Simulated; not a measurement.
This script for a short molecular-dynamics run of CH₃BrSn, SMILES [CH3][Sn][Br] with the DFT code, driven from Python holds a mistake.

`ch3brsn_md.py`:
```python
"""A short Born-Oppenheimer trajectory of CH3BrSn."""

import dft as az
import numpy as np

BASIS = "def2-SVP"
FUNCTIONAL = "b3lyp"
VDW = "d3bj"
N_STEPS = 30
TEMPERATURE_K = 500


def main() -> None:
    mol = (
        az.Crystal.molecule()
        .atom("C", (-0.4228, 0.4646, -0.3422))
        .atom("Sn", (0.3081, -0.3382, 1.453))
        .atom("Br", (1.8987, -2.1744, 0.8629))
        .atom("H", (-0.92, -0.268, -0.9371))
        .atom("H", (0.3637, 0.9152, -0.9771))
        .atom("H", (-3.17079, 3.58002, -0.26885))
    )

    base = mol.calculation()
    base = base.basis(gaussian=BASIS)
    base = base.functional(FUNCTIONAL, dispersion=VDW)
    base = base.md("nve", timestep=0.5, steps=N_STEPS, temperature=TEMPERATURE_K, initial_velocities="maxwell_boltzmann", seed=38)
    frames = []
    base.session().plan().execute(on_event=lambda e: frames.append(e["data"]) if e["event"] == "md_step" else None)
    print("t (fs)   E_pot (eV)      E_kin (eV)   T (K)   d(0-1) (A)")
    for f in frames[::2]:
        xyz = np.array(f["positions_ang"])
        print(f"{f['time_fs']:6.2f} {f['lagrangian_ev']:14.5f} {f['e_kin_ev']:10.5f} {f['temperature_k']:8.1f} {np.linalg.norm(xyz[0] - xyz[1]):9.4f}")
    kept = np.array([f["conserved_ev"] for f in frames])
    print(f"conserved energy moves by at most {1000 * np.ptp(kept):.3f} meV")
    symbols = [site.symbol for site in mol.cartesian_sites]
    with open("last_frame.xyz", "w") as handle:
        handle.write(f"{len(symbols)}\nt = {frames[-1]['time_fs']} fs\n")
        handle.writelines("{:2s} {:10.5f} {:10.5f} {:10.5f}\n".format(s, *xyz) for s, xyz in zip(symbols, frames[-1]["positions_ang"]))


if __name__ == "__main__":
    main()
```

```console
$ python ch3brsn_md.py
t (fs)   E_pot (eV)      E_kin (eV)   T (K)   d(0-1) (A)
  0.00   -76951.74563    0.25852    500.0    2.0980
  1.00   -76951.68754    0.20108    388.9    2.1023
  2.00   -76951.67481    0.18790    363.4    2.1073
  3.00   -76951.68473    0.19718    381.4    2.1131
  4.00   -76951.68117    0.19368    374.6    2.1196
  5.00   -76951.66457    0.17752    343.3    2.1271
  6.00   -76951.66030    0.17362    335.8    2.1354
  7.00   -76951.69016    0.20350    393.6    2.1443
  8.00   -76951.75541    0.26837    519.0    2.1537
  9.00   -76951.83258    0.34494    667.1    2.1635
 10.00   -76951.88910    0.40131    776.2    2.1734
 11.00   -76951.92205    0.43502    841.4    2.1834
 12.00   -76951.97575    0.48926    946.3    2.1934
 13.00   -76952.07947    0.59225   1145.5    2.2033
 14.00   -76952.19379    0.70575   1365.0    2.2133
 15.00   -76952.27113    0.78320   1514.8    2.2236
conserved energy moves by at most 1.634 meV
```

No error stopped it. What is wrong with the input all the same?

The fault: one atom is pulled far from the rest. Mended:

```diff
--- before
+++ after
@@ -20,3 +20,3 @@
         .atom("H", (0.3637, 0.9152, -0.9771))
-        .atom("H", (-3.17079, 3.58002, -0.26885))
+        .atom("H", (-1.1855, 1.3368, -0.1057))
     )
```

The mended script runs so:

```console
$ python ch3brsn_md.py
t (fs)   E_pot (eV)      E_kin (eV)   T (K)   d(0-1) (A)
  0.00   -76958.43359    0.25852    500.0    2.0980
  1.00   -76958.42457    0.24983    483.2    2.1029
  2.00   -76958.45697    0.28103    543.5    2.1093
  3.00   -76958.46592    0.28881    558.6    2.1172
  4.00   -76958.39290    0.21669    419.1    2.1260
  5.00   -76958.29554    0.12138    234.8    2.1354
  6.00   -76958.28620    0.11187    216.4    2.1448
  7.00   -76958.35855    0.18254    353.0    2.1539
  8.00   -76958.41764    0.24106    466.2    2.1630
  9.00   -76958.42044    0.24429    472.5    2.1722
 10.00   -76958.38992    0.21465    415.2    2.1819
 11.00   -76958.38096    0.20643    399.3    2.1919
 12.00   -76958.43439    0.25925    501.4    2.2024
 13.00   -76958.51304    0.33629    650.4    2.2131
 14.00   -76958.52715    0.34988    676.7    2.2238
 15.00   -76958.45097    0.27525    532.3    2.2343
conserved energy moves by at most 3.399 meV
```

It writes `last_frame.xyz`:
```text
6
t = 15.0 fs
C    -0.46662    0.55319   -0.42925
Sn    0.31069   -0.34133    1.46483
Br    1.90304   -2.18011    0.86180
H    -0.96884   -0.34388   -0.92485
H     0.38588    0.89455   -1.05162
H    -1.28491    1.19860   -0.31218
```

Reading the output:
- Total energies depend on the basis set; only differences at equal settings carry meaning.
- The trajectory is only some femtoseconds long, so its temperature is not equilibrated; where the script doesn't relax first, it starts from a rough generated geometry.
- def2 sets replace the cores of elements past krypton by effective core potentials.
- b3lyp holds the VWN-RPA fit, as in Gaussian; the form of ORCA and Turbomole is b3lyp5.
- The temperature counts the internal degrees of freedom alone.
- Hardware and time: 2.6 min on 1 thread of Arm Neoverse V1, with other jobs on the host, peak memory 0.27 GiB.

(Lines on the test bed's own set-up are left out of the output.)
